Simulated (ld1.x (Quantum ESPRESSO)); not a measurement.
# Fluorine: generating and testing a PAW potential

Aim: build the potential from the settings below, then test how well it stands in for the atom: other configurations, scattering, ghost states and the plane-wave cutoff that it needs.

The numbers are computed with ld1.x (Quantum ESPRESSO) 7.5 (PBEsol, scalar-relativistic, spin-unpolarised reference atom).

## Step 1: Starting point

Typed settings, in words:

```json
{"element": "fluorine (F, Z = 9)", "type": "PAW", "frozen core": "[He]", "valence charge": "7", "reference configuration": "2s2 2p5", "partial waves": "2s (bound): rcut 0.45, rcutus 0.60 bohr; 2s channel at 0.65 Ry: rcut 0.45, rcutus 0.60 bohr; 2p (bound): rcut 1.00, rcutus 1.35 bohr; 2p channel at -0.35 Ry: rcut 1.00, rcutus 1.35 bohr; 3d channel at 0.3 Ry: rcut 0.95, rcutus 1.10 bohr; 3d channel at 2.3 Ry: rcut 0.95, rcutus 1.10 bohr", "local potential": "all-electron potential smoothed inside 0.45 bohr (lloc = -1)", "core correction": "not asked for", "augmentation charge": "BESSEL, radius 0.45 bohr"}
```

## Step 2: The generation run

F.in

```
 &input
   title='F', zed=9., rel=1, dft='PBESOL', iswitch=3,
   config='[He] 2s2 2p5 3d-2',
   nld=3, rlderiv=1.50, eminld=-4.0, emaxld=5.0, deld=0.02
 /
 &inputp
   pseudotype=3, lpaw=.true., tm=.true., lloc=-1, rcloc=0.45,
   nlcc=.false.,
   which_augfun='BESSEL', rmatch_augfun=0.45,
   file_pseudopw='F.UPF', file_wfcaegen='ae.wfc', file_wfcncgen='nc.wfc', file_beta='beta', file_chi='chi', file_wfcusgen='us.wfc'
 /
6
2S  1  0   2.00   0.00  0.45  0.60  0.0
2S  1  0   0.00   0.65  0.45  0.60  0.0
2P  2  1   5.00   0.00  1.00  1.35  0.0
2P  2  1   0.00  -0.35  1.00  1.35  0.0
3D  3  2  -2.00   0.30  0.95  1.10  0.0
3D  3  2  -2.00   2.30  0.95  1.10  0.0
 &test
   configts(1)='2s2 2p5'
 /
```

On the command line:

```
ld1.x < F.in > F.out
```

The output, F.out (without the banner and most projector matrices):

```text
     Program LD1 v.7.5
     --------------------------- All-electron run ----------------------------

     F
     scalar relativistic calculation

     atomic number is  9.00
     dft =PBESOL   lsd =0 sic =0 latt =0  beta=0.20 tr2=1.0E-14
     Exchange-correlation= PBESOL
                           (   1   4  10   8   0   0   0)
     mesh =1105 r(mesh) =  99.76081 a.u. xmin = -7.00 dx = 0.01250
     1 Ry =  13.60569312 eV, c = 137.03599908

     n l     nl                  e(Ry)          e(Ha)          e(eV)
     1 0     1S 1( 2.00)       -48.5945       -24.2973      -661.1624
     2 0     2S 1( 2.00)        -2.1844        -1.0922       -29.7204
     2 1     2P 1( 5.00)        -0.8123        -0.4061       -11.0517

     final scf error:  4.9E-15 reached in  22 iterations

     Etot =    -198.896219 Ry,     -99.448109 Ha,   -2706.120913 eV

     Ekin =     198.653027 Ry,      99.326514 Ha,    2702.812129 eV
     Encl =    -476.966171 Ry,    -238.483086 Ha,   -6489.455357 eV
     Eh   =      99.223089 Ry,      49.611545 Ha,    1349.998902 eV
     Exc  =     -19.806164 Ry,      -9.903082 Ha,    -269.476588 eV

     normalization and overlap integrals

     s(1S/1S) =  1.000000  <r> =   0.1767  <r2> =    0.0421  r(max) =   0.1139
     s(2S/2S) =  1.000000  <r> =   1.0060  <r2> =    1.2343  r(max) =   0.7617
     s(2P/2P) =  1.000000  <r> =   1.1047  <r2> =    1.6352  r(max) =   0.7066

     ------------------------ End of All-electron run ------------------------

     --------------------- Generating PAW atomic setup --------------------

      Generating local potential from pseudized AE potential:
      Matching radius rcloc =   0.4500

      Local pseudo, rcloc= 0.451 Estimated cut-off energy=   115.72 Ry

      Computing core charge for PAW:

       r > 0.28 : true rho core
       r < 0.28 : rho core = a sin(br)/r    a=  19.32  b=   8.93

      Integrated core pseudo-charge :   0.93
      Wfc-us  2S rcutus= 0.593  Estimated cut-off energy=   118.68 Ry
      Wfc-us  2S rcutus= 0.593  Estimated cut-off energy=   122.45 Ry
      Wfc-us  2P rcutus= 1.354  Estimated cut-off energy=    43.03 Ry
      Wfc-us  2P rcutus= 1.354  Estimated cut-off energy=    45.76 Ry
      Wfc-us  3D rcutus= 1.108  Estimated cut-off energy=    82.73 Ry
      Wfc-us  3D rcutus= 1.108  Estimated cut-off energy=    84.56 Ry

     Required augmentation: BESSEL   radius:    0.450000
     Suggested rho cutoff for augmentation: 489.04 Ry

     Estimated PAW energy =  -58.468218 Ryd

     The PAW screened D coefficients
     2.03669     2.60610     0.00000     0.00000     0.00000     0.00000
     2.60610     3.33065     0.00000     0.00000     0.00000     0.00000
     0.00000     0.00000    -0.62879    -0.35918     0.00000     0.00000
     0.00000     0.00000    -0.35918    -0.20230     0.00000     0.00000
     0.00000     0.00000     0.00000     0.00000    -0.00421    -0.00683
     0.00000     0.00000     0.00000     0.00000    -0.00683    -0.00786

     The PAW descreened D coefficients (US)
     2.42259     3.00485     0.00000     0.00000     0.00000     0.00000
     3.00485     3.72651     0.00000     0.00000     0.00000     0.00000
     0.00000     0.00000     9.00914     5.69610     0.00000     0.00000
     0.00000     0.00000     5.69610     3.60035     0.00000     0.00000
     0.00000     0.00000     0.00000     0.00000    -0.08332    -0.06711
     0.00000     0.00000     0.00000     0.00000    -0.06711    -0.04572

     ------------------- End of pseudopotential generation -------------------

     [... the all-electron block is printed once more ...]


     Computing logarithmic derivative in   1.50538
     Computing logarithmic derivative in   1.50538
     Computing the partial wave expansion
     R is outside the sphere for l=    0 j= 0.00
     R is outside the sphere for l=    0 j= 0.00
     R is outside the sphere for l=    1 j= 0.00
     R is outside the sphere for l=    1 j= 0.00
     R is outside the sphere for l=    2 j= 0.00
     R is outside the sphere for l=    2 j= 0.00

     ---------------------- Testing the pseudopotential ----------------------

     F
     scalar relativistic calculation

     atomic number is  9.00   valence charge is  7.00
     dft = SLA  PW   PSX  PSC   lsd =0 sic =0 latt =0  beta=0.20 tr2=1.0E-14
     mesh =1105 r(mesh) =  99.76081 xmin = -7.00 dx = 0.01250

     n l     nl             e AE (Ry)        e PS (Ry)    De AE-PS (Ry)
     1 0     2S   1( 2.00)       -2.18441       -2.18447        0.00006
     2 1     2P   1( 5.00)       -0.81228       -0.81228        0.00000

     eps = 6.8E-15  iter =  6

     Etot =    -198.896219 Ry,     -99.448109 Ha,   -2706.120913 eV
     Etotps =   -58.468339 Ry,     -29.234169 Ha,    -795.502277 eV

     Ekin =      50.294372 Ry,      25.147186 Ha,     684.289796 eV
     Encl =    -131.371420 Ry,     -65.685710 Ha,   -1787.399220 eV
     Ehrt =      42.414865 Ry,      21.207433 Ha,     577.083643 eV
     Ecxc =     -19.806157 Ry,      -9.903079 Ha,    -269.476497 eV

     ---------------------- End of pseudopotential test ----------------------
```

Wall time 2.5 s (1 thread of Neoverse-V1, shared host). (Generation and the later configuration tests together.)

All-electron and pseudo partial waves u(r) = r·R(r), from the program's wave files:

```tsv
r (bohr)	2s AE	2s PS
0.068	-0.4323	0.0665
0.135	-0.3915	0.1431
0.202	-0.1686	0.2385
0.270	0.1064	0.3567
0.338	0.3664	0.4917
0.405	0.5824	0.6311
0.473	0.7534	0.7651
0.540	0.8753	0.8762
0.608	0.9573	0.9573
0.675	1.0035	1.0035
0.742	1.0224	1.0224
0.810	1.0196	1.0196
0.878	1.0003	1.0003
0.945	0.9696	0.9696
1.013	0.9300	0.9300
1.080	0.8856	0.8856
1.148	0.8372	0.8372
1.215	0.7879	0.7879
1.283	0.7375	0.7375
1.350	0.6885	0.6885
1.418	0.6400	0.6400
1.485	0.5940	0.5940
1.553	0.5493	0.5493
1.620	0.5076	0.5076
1.688	0.4677	0.4677
1.755	0.4307	0.4307
```

## Step 3: Testing the new file in other configurations

F.test.in

```
 &input
   title='F', zed=9., rel=1, dft='PBESOL', iswitch=2,
   config='[He] 2s2 2p5 3d-2'
 /
 &test
   file_pseudo='F.UPF', nconf=8,
   configts(1)='2s2 2p5',
   configts(2)='2s2 2p4',
   configts(3)='2s2 2p3',
   configts(4)='2s2 2p2',
   configts(5)='2s2 2p5.3',
   configts(6)='2s1 2p6',
   configts(7)='2s2 2p1',
   configts(8)='2s1 2p5'
 /
```

On the command line:

```
ld1.x < F.test.in > F.test.out
```

F.test.out, the pseudopotential blocks, each with the warnings that came before it:

```text
     ---------------------- Testing the pseudopotential ----------------------

     F
     scalar relativistic calculation

     atomic number is  9.00   valence charge is  7.00
     dft =SLA  PW   PSX  PSC   lsd =0 sic =0 latt =0  beta=0.20 tr2=1.0E-14
     mesh =1105 r(mesh) =  99.76081 xmin = -7.00 dx = 0.01250

     n l     nl             e AE (Ry)        e PS (Ry)    De AE-PS (Ry)
     1 0     2S   1( 2.00)       -2.18441       -2.18447        0.00006
     2 1     2P   1( 5.00)       -0.81228       -0.81228        0.00000

     eps = 6.7E-15  iter =  6

     Etot =    -198.896219 Ry,     -99.448109 Ha,   -2706.120914 eV
     Etotps =   -58.468339 Ry,     -29.234169 Ha,    -795.502277 eV

     Ekin =      50.294373 Ry,      25.147186 Ha,     684.289798 eV
     Encl =    -131.371420 Ry,     -65.685710 Ha,   -1787.399221 eV
     Ehrt =      42.414865 Ry,      21.207433 Ha,     577.083643 eV
     Ecxc =     -19.806157 Ry,      -9.903079 Ha,    -269.476497 eV

     ---------------------- End of pseudopotential test ----------------------

     ---------------------- Testing the pseudopotential ----------------------

     F
     scalar relativistic calculation

     atomic number is  9.00   valence charge is  7.00
     dft =SLA  PW   PSX  PSC   lsd =0 sic =0 latt =0  beta=0.20 tr2=1.0E-14
     mesh =1105 r(mesh) =  99.76081 xmin = -7.00 dx = 0.01250

     n l     nl             e AE (Ry)        e PS (Ry)    De AE-PS (Ry)
     1 0     2S   1( 2.00)       -3.46782       -3.47331        0.00548  !
     2 1     2P   1( 4.00)       -2.07413       -2.06952       -0.00461

     eps = 2.3E-16  iter = 26

     Etot =    -197.476466 Ry,     -98.738233 Ha,   -2686.804198 eV
     Etotps =   -57.051146 Ry,     -28.525573 Ha,    -776.220391 eV
     dEtot_ae =       1.419752 Ry
     dEtot_ps =       1.417192 Ry,   Delta E=       0.002560 Ry

     Ekin =      48.746162 Ry,      24.373081 Ha,     663.225321 eV
     Encl =    -120.903149 Ry,     -60.451574 Ha,   -1644.971141 eV
     Ehrt =      33.874703 Ry,      16.937351 Ha,     460.888814 eV
     Ecxc =     -18.768863 Ry,      -9.384431 Ha,    -255.363385 eV

     ---------------------- End of pseudopotential test ----------------------

     ---------------------- Testing the pseudopotential ----------------------

     F
     scalar relativistic calculation

     atomic number is  9.00   valence charge is  7.00
     dft =SLA  PW   PSX  PSC   lsd =0 sic =0 latt =0  beta=0.20 tr2=1.0E-14
     mesh =1105 r(mesh) =  99.76081 xmin = -7.00 dx = 0.01250

     n l     nl             e AE (Ry)        e PS (Ry)    De AE-PS (Ry)
     1 0     2S   1( 2.00)       -4.97983       -4.98966        0.00983  !
     2 1     2P   1( 3.00)       -3.59242       -3.58287       -0.00955  !

     eps = 7.2E-15  iter = 11

     Etot =    -194.663071 Ry,     -97.331535 Ha,   -2648.526005 eV
     Etotps =   -54.244534 Ry,     -27.122267 Ha,    -738.034489 eV
     dEtot_ae =       4.233148 Ry
     dEtot_ps =       4.223804 Ry,   Delta E=       0.009343 Ry

     Ekin =      45.794875 Ry,      22.897438 Ha,     623.071018 eV
     Encl =    -107.707513 Ry,     -53.853756 Ha,   -1465.435365 eV
     Ehrt =      25.185493 Ry,      12.592746 Ha,     342.666087 eV
     Ecxc =     -17.517390 Ry,      -8.758695 Ha,    -238.336229 eV

     ---------------------- End of pseudopotential test ----------------------

     ---------------------- Testing the pseudopotential ----------------------

     F
     scalar relativistic calculation

     atomic number is  9.00   valence charge is  7.00
     dft =SLA  PW   PSX  PSC   lsd =0 sic =0 latt =0  beta=0.20 tr2=1.0E-14
     mesh =1105 r(mesh) =  99.76081 xmin = -7.00 dx = 0.01250

     n l     nl             e AE (Ry)        e PS (Ry)    De AE-PS (Ry)
     1 0     2S   1( 2.00)       -6.68351       -6.70294        0.01943  !
     2 1     2P   1( 2.00)       -5.33500       -5.31316       -0.02185  !

     eps = 7.2E-15  iter = 21

     Etot =    -190.217225 Ry,     -95.108612 Ha,   -2588.037187 eV
     Etotps =   -49.813400 Ry,     -24.906700 Ha,    -677.745839 eV
     dEtot_ae =       8.678994 Ry
     dEtot_ps =       8.654939 Ry,   Delta E=       0.024055 Ry

     Ekin =      41.039348 Ry,      20.519674 Ha,     558.368776 eV
     Encl =     -91.810410 Ry,     -45.905205 Ha,   -1249.144267 eV
     Ehrt =      17.033333 Ry,       8.516666 Ha,     231.750298 eV
     Ecxc =     -16.075671 Ry,      -8.037835 Ha,    -218.720646 eV

     ---------------------- End of pseudopotential test ----------------------

     BEWARE! Errors in PS-KS equations
     Warning: n=1, l=0 expected 0 nodes, found 1
     Warning: n=2, l=1 expected 0 nodes, found 1
     ---------------------- Testing the pseudopotential ----------------------

     F
     scalar relativistic calculation

     atomic number is  9.00   valence charge is  7.00
     dft =SLA  PW   PSX  PSC   lsd =0 sic =0 latt =0  beta=0.20 tr2=1.0E-14
     mesh =1105 r(mesh) =  99.76081 xmin = -7.00 dx = 0.01250

     n l     nl             e AE (Ry)        e PS (Ry)    De AE-PS (Ry)
     1 0     2S   1( 2.00)       -1.85443       -1.08591       -0.76852  !
     2 1     2P   1( 5.30)       -0.49277       -0.83522        0.34244  !

     eps = 9.2E-15  iter =129

     Etot =    -199.091187 Ry,     -99.545594 Ha,   -2708.773594 eV
     Etotps =   -16.738644 Ry,      -8.369322 Ha,    -227.740854 eV
     dEtot_ae =      -0.194968 Ry
     dEtot_ps =      41.729695 Ry,   Delta E=     -41.924663 Ry

     Ekin =      -6.598473 Ry,      -3.299237 Ha,     -89.776800 eV
     Encl =       0.000000 Ry,       0.000000 Ha,       0.000000 eV
     Ehrt =       0.000000 Ry,       0.000000 Ha,       0.000000 eV
     Ecxc =     -10.140171 Ry,      -5.070085 Ha,    -137.964053 eV

     ---------------------- End of pseudopotential test ----------------------

     ---------------------- Testing the pseudopotential ----------------------

     F
     scalar relativistic calculation

     atomic number is  9.00   valence charge is  7.00
     dft =SLA  PW   PSX  PSC   lsd =0 sic =0 latt =0  beta=0.20 tr2=1.0E-14
     mesh =1105 r(mesh) =  99.76081 xmin = -7.00 dx = 0.01250

     n l     nl             e AE (Ry)        e PS (Ry)    De AE-PS (Ry)
     1 0     2S   1( 1.00)       -2.22012       -2.21249       -0.00763  !
     2 1     2P   1( 6.00)       -0.84401       -0.84320       -0.00081

     eps = 5.6E-15  iter = 64

     Etot =    -197.522087 Ry,     -98.761043 Ha,   -2687.424895 eV
     Etotps =   -57.065399 Ry,     -28.532700 Ha,    -776.414311 eV
     dEtot_ae =       1.374132 Ry
     dEtot_ps =       1.402940 Ry,   Delta E=      -0.028808 Ry

     Ekin =      48.438868 Ry,      24.219434 Ha,     659.044371 eV
     Encl =    -128.060229 Ry,     -64.030115 Ha,   -1742.348177 eV
     Ehrt =      42.132994 Ry,      21.066497 Ha,     573.248589 eV
     Ecxc =     -19.577032 Ry,      -9.788516 Ha,    -266.359094 eV

     ---------------------- End of pseudopotential test ----------------------

     ---------------------- Testing the pseudopotential ----------------------

     F
     scalar relativistic calculation

     atomic number is  9.00   valence charge is  7.00
     dft =SLA  PW   PSX  PSC   lsd =0 sic =0 latt =0  beta=0.20 tr2=1.0E-14
     mesh =1105 r(mesh) =  99.76081 xmin = -7.00 dx = 0.01250

     n l     nl             e AE (Ry)        e PS (Ry)    De AE-PS (Ry)
     1 0     2S   1( 2.00)       -8.55411       -8.60074        0.04663  !
     2 1     2P   1( 1.00)       -7.27887       -7.18255       -0.09631  !

     eps = 2.5E-15  iter = 24

     Etot =    -183.926283 Ry,     -91.963141 Ha,   -2502.444558 eV
     Etotps =   -43.571736 Ry,     -21.785868 Ha,    -592.823664 eV
     dEtot_ae =      14.969936 Ry
     dEtot_ps =      14.896603 Ry,   Delta E=       0.073333 Ry

     Ekin =      34.435853 Ry,      17.217926 Ha,     468.523647 eV
     Encl =     -73.498801 Ry,     -36.749400 Ha,   -1000.002131 eV
     Ehrt =      10.008035 Ry,       5.004018 Ha,     136.166254 eV
     Ecxc =     -14.516823 Ry,      -7.258411 Ha,    -197.511434 eV

     ---------------------- End of pseudopotential test ----------------------

     ---------------------- Testing the pseudopotential ----------------------

     F
     scalar relativistic calculation

     atomic number is  9.00   valence charge is  7.00
     dft =SLA  PW   PSX  PSC   lsd =0 sic =0 latt =0  beta=0.20 tr2=1.0E-14
     mesh =1105 r(mesh) =  99.76081 xmin = -7.00 dx = 0.01250

     n l     nl             e AE (Ry)        e PS (Ry)    De AE-PS (Ry)
     1 0     2S   1( 1.00)       -3.48092       -3.46034       -0.02058  !
     2 1     2P   1( 5.00)       -2.08348       -2.08187       -0.00161

     eps = 2.8E-15  iter = 59

     Etot =    -196.080875 Ry,     -98.040438 Ha,   -2667.816217 eV
     Etotps =   -55.626902 Ry,     -27.813451 Ha,    -756.842561 eV
     dEtot_ae =       2.815343 Ry
     dEtot_ps =       2.841437 Ry,   Delta E=      -0.026093 Ry

     Ekin =      46.972767 Ry,      23.486384 Ha,     639.097055 eV
     Encl =    -117.804842 Ry,     -58.902421 Ha,   -1602.816526 eV
     Ehrt =      33.803153 Ry,      16.901577 Ha,     459.915327 eV
     Ecxc =     -18.597981 Ry,      -9.298990 Ha,    -253.038417 eV

     ---------------------- End of pseudopotential test ----------------------
```

1 test gave no usable energy difference (2s2 2p5.3).

The tests as a table, with energies relative to 2s2 2p5.

```tsv
valence configuration	charge	ΔE all-electron (eV)	error AE − PS (meV)
2s2 2p4	+1	19.317	+35
2s2 2p3	+2	57.595	+127
2s2 2p2	+3	118.084	+327
2s1 2p6	0	18.696	-392
2s2 2p1	+4	203.676	+998
2s1 2p5	+1	38.305	-355
```

## Step 4: Scattering by logarithmic derivatives

Taken from the files of the generation run. The phase is arctan(r·u′/u) with u = r·R, unwrapped, with energies in Ry. A pole is an energy at which the radial function vanishes at the test radius. The pseudo phase is shifted by a multiple of π to meet the all-electron one at the reference energy. Levels narrower than the energy grid can be missing from the poles. Left out: d, where the overlap operator is not positive , so their phases aren't trusted. The last column is the largest difference on the grid between −1 and +1 Ry.

```tsv
channel	radius (bohr)	reference (Ry)	poles AE	poles PS	window around the reference with phases within 0.05 rad (Ry)	largest difference near zero (rad)
s	1.50	-2.18	-0.84	-0.84	the whole range	0.000
p	1.50	-0.81	0.47	0.47	the whole range	0.000
```

Phases (rad) along the scan:

```tsv
E (Ry)	s AE	s PS	p AE	p PS
-4.00	0.980	0.980	1.191	1.191
-3.52	0.786	0.786	1.151	1.151
-3.04	0.341	0.340	1.095	1.095
-2.56	-0.527	-0.527	1.007	1.006
-2.08	-1.133	-1.133	0.848	0.848
-1.60	-1.390	-1.390	0.499	0.499
-1.12	-1.520	-1.520	-0.305	-0.305
-0.64	-1.600	-1.600	-1.061	-1.061
-0.16	-1.657	-1.657	-1.383	-1.383
0.32	-1.702	-1.702	-1.537	-1.538
0.80	-1.742	-1.742	-1.631	-1.631
1.28	-1.779	-1.779	-1.698	-1.698
1.76	-1.815	-1.816	-1.753	-1.754
2.24	-1.854	-1.855	-1.804	-1.805
2.72	-1.897	-1.898	-1.857	-1.857
3.20	-1.947	-1.948	-1.914	-1.915
3.68	-2.008	-2.010	-1.981	-1.983
4.16	-2.086	-2.088	-2.066	-2.069
4.64	-2.189	-2.193	-2.181	-2.186
```

## Step 5: Plane-wave convergence, by spherical Bessel functions

This step uses the generator's waves and projectors in a separate script. Basis: spherical Bessel functions vanishing at 20 bohr, q² up to the cutoff; potential fixed at the reference.

No cutoffs are read. The overlap operator is not positive in d (lowest eigenvalue -1092.728), so the test is not defined there. The ghost test is not conclusive.

## Step 6: Outcome

| quantity | value |
| --- | --- |
| cutoffs | not determined |
| bound ghosts | not determined |
| largest test error (AE − PS) | +998 meV, for 2s2 2p1 (1 test unsolved) |
| largest phase difference near zero energy, channels read | 0.000 rad |
| lowest eigenvalue of the overlap (Bessel basis) | -1092.728 (d) |

**Reading.** The overlap operator is not positive definite in d, so a plane-wave run would break down once the basis is large enough. By total energies transferability is poor: the largest error is 998 meV on 203.7 eV, for 2s2 2p1. That test lies far up in energy; among those under 40 eV, nearer to bonding, the largest error is 392 meV. Of the tests 1 gave no usable energy difference, which is a warning in itself. No cutoffs are read. Ghosts could not be judged. Near zero energy the phases of the channels with partial waves that could be evaluated agree within 0.001 rad. All of this concerns the isolated atom, not yet a solid.
